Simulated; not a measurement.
# CH2NO (SMILES C=N[O]) at U-wB97M-V/STO-3G

What is the electronic atomisation energy of CH2NO at U-wB97M-V/STO-3G? 

Program for the calculation: unnamed code.

58 further runs of the same task are left out: 58 set aside as unsound or not needed.

## Step 1: The molecule

CH2NO has 5 atoms, charge 0, and is taken as a doublet. SMILES: `C=N[O]`. Geometry: relaxed at GFN2-xTB.

Bond lengths: C1–N2 1.249 Å, N2–O3 1.213 Å, C1–H4 1.088 Å, C1–H5 1.076 Å. Angles: C1–N2–O3 141.9°, N2–C1–H4 123.2°, N2–C1–H5 118.4°, H4–C1–H5 118.4°.

## Step 2: The energy at U-wB97M-V/STO-3G

Input file input.yaml:

```yaml
crystal:
  periodic: [false, false, false]
  atoms:
    - {symbol: C, position_ang: [-0.360350, 0.293030, -0.157290]}
    - {symbol: N, position_ang: [0.651970, -0.149800, 0.425370]}
    - {symbol: O, position_ang: [1.319840, -1.154690, 0.548480]}
    - {symbol: H, position_ang: [-0.973290, -0.307680, -0.826120]}
    - {symbol: H, position_ang: [-0.638170, 1.319140, 0.009570]}
basis:
  gaussian:
    orbitals: STO-3G
magnetization:
  spin_polarized: true
  initial_magnetization: 1
hamiltonian:
  xc: {name: wB97M-V}
accuracy: high
```

Launch:

```sh
dft run input.yaml --threads 1 --pin off --max-ram 2610MiB --events-out events.jsonl --progress --plain --runs-dir runs
```

The program printed:

```text
Warning: RAYON_NUM_THREADS=1 ignored (pool sized by the plan → 1); use --threads N
Functional definition: wB97M-V
  name "wB97M-V"
  parameter omega = 0.3/bohr
  parameter cx = 0.15
  parameter cx01 = 1.007
  parameter cx10 = 0.259
  parameter css00 = 0.443
  parameter css04 = -1.437
  parameter css10 = -4.535
  parameter css20 = -3.390
  parameter css43 = 4.278
  parameter cos00 = 1.000
  parameter cos10 = 1.358
  parameter cos20 = 2.924
  parameter cos21 = -8.812
  parameter cos60 = -1.390
  parameter cos61 = 9.142
  parameter b = 6.0
  parameter c = 0.01
  gx(w, u) = 1 - cx + cx01*u + cx10*w
  gss(w, u) = css00 + css04*u^4 + css10*w + css20*w^2 + css43*w^4*u^3
  gos(w, u) = cos00 + cos10*w + (cos20 + cos21*u)*w^2 + (cos60 + cos61*u)*w^6
  exchange = spin_sum(e_x_unif_sr(omega)*gx(b97_w, b97_u_x)) + cx*exact_x_sr(omega) + exact_x_lr(omega)
  correlation = spin_sum(e_c_pw_mod_same_spin*gss(b97_w, b97_u_same))
      + integral(e_c_pw_mod_opposite_spin*gos(b97_w_opposite, b97_u_opposite)) + vv10(b, c)
296 factors; integrals over basis functions are off by at most 2.3e-8 eV
134 factors; integrals over basis functions are off by at most 6.9e-10 eV
mean field evaluation 1: about -4540.5422 eV, gradient 1.4e1 eV
mean field evaluation 2: about -4540.0205 eV, gradient 1.9e1 eV
mean field evaluation 4: about -4541.8761 eV, gradient 8.6e-1 eV
mean field evaluation 8: about -4541.8497 eV, gradient 5.6e-2 eV
mean field evaluation 16: about -4541.8499 eV, gradient 2.8e-5 eV
mean field -4541.84994956 eV, -166.9099070698 hartree, gradient 9.3e-8 eV, S^2 0.757843; 0 other end points of the search recorded, 0 dependent functions left out
reference -4541.84995130 eV, -166.9099071340 hartree; 12, 11 occupied and 5, 6 virtual orbitals, 296 factors
Total energy: -4541.84995130 eV, -166.9099071340 hartree
```

Run time: 17 s. Hardware: 1 thread of Arm Neoverse V2, shared host; peak memory 0.44 GiB.

## Step 3: The C atom, same level

Input file run.yaml:

```yaml
crystal:
  periodic: [false, false, false]
  atoms:
    - {symbol: C, position_ang: [0.000000, 0.000000, 0.000000]}
basis:
  gaussian: {orbitals: STO-3G}
magnetization: {spin_polarized: true, initial_magnetization: 2}
hamiltonian: {xc: {name: wB97M-V}}
accuracy: high
```

Run the same way, it converges to -37.34862 Eh (log not shown).

## Step 4: The H atom, same level

Input file run.yaml:

```yaml
crystal:
  periodic: [false, false, false]
  atoms:
    - symbol: H
      position_ang: [0.000000, 0.000000, 0.000000]
basis:
  gaussian:
    orbitals: STO-3G
magnetization:
  spin_polarized: true
  initial_magnetization: 1
hamiltonian:
  xc: {name: wB97M-V}
accuracy: high
```

Run the same way, it converges to -0.45654 Eh (log not shown).

## Step 5: The N atom at the same level

Input file input.yaml:

```yaml
crystal:
  periodic: [false, false, false]
  atoms:
    - {symbol: N, position_ang: [0.000000, 0.000000, 0.000000]}
basis:
  gaussian:
    orbitals: STO-3G
magnetization:
  spin_polarized: true
  initial_magnetization: 3
hamiltonian:
  xc: {name: wB97M-V}
accuracy: high
```

Run the same way, it converges to -53.89131 Eh (log not shown).

## Step 6: The O atom

Input file molecule.yaml:

```yaml
crystal:
  periodic: [false, false, false]
  atoms:
    - {symbol: O, position_ang: [0.000000, 0.000000, 0.000000]}
basis:
  gaussian: {orbitals: STO-3G}
total_charge: 0
magnetization: {spin_polarized: true, initial_magnetization: 2}
hamiltonian: {xc: {name: wB97M-V}}
accuracy: high
```

Run the same way, it converges to -74.04146 Eh (log not shown).

## Step 7: What came out

At U-wB97M-V/STO-3G:

| quantity | value |
| --- | --- |
| molecule: total energy | -166.90991 Eh |
| molecule: ⟨S²⟩ | 0.758 |
| C atom: total energy | -37.34862 Eh |
| C atom: ⟨S²⟩ | 2.000 |
| H atom: total energy | -0.45654 Eh |
| H atom: ⟨S²⟩ | 0.750 |
| N atom: total energy | -53.89131 Eh |
| N atom: ⟨S²⟩ | 3.750 |
| O atom: total energy | -74.04146 Eh |
| O atom: ⟨S²⟩ | 2.000 |
| electronic atomisation energy | 19.468 eV |

**Reading.** Taking the molecule apart into free atoms costs 19.47 eV (1878 kJ/mol), before zero-point energy and without spin-orbit coupling. In a minimal basis such a difference can be off by several eV, whatever the method.
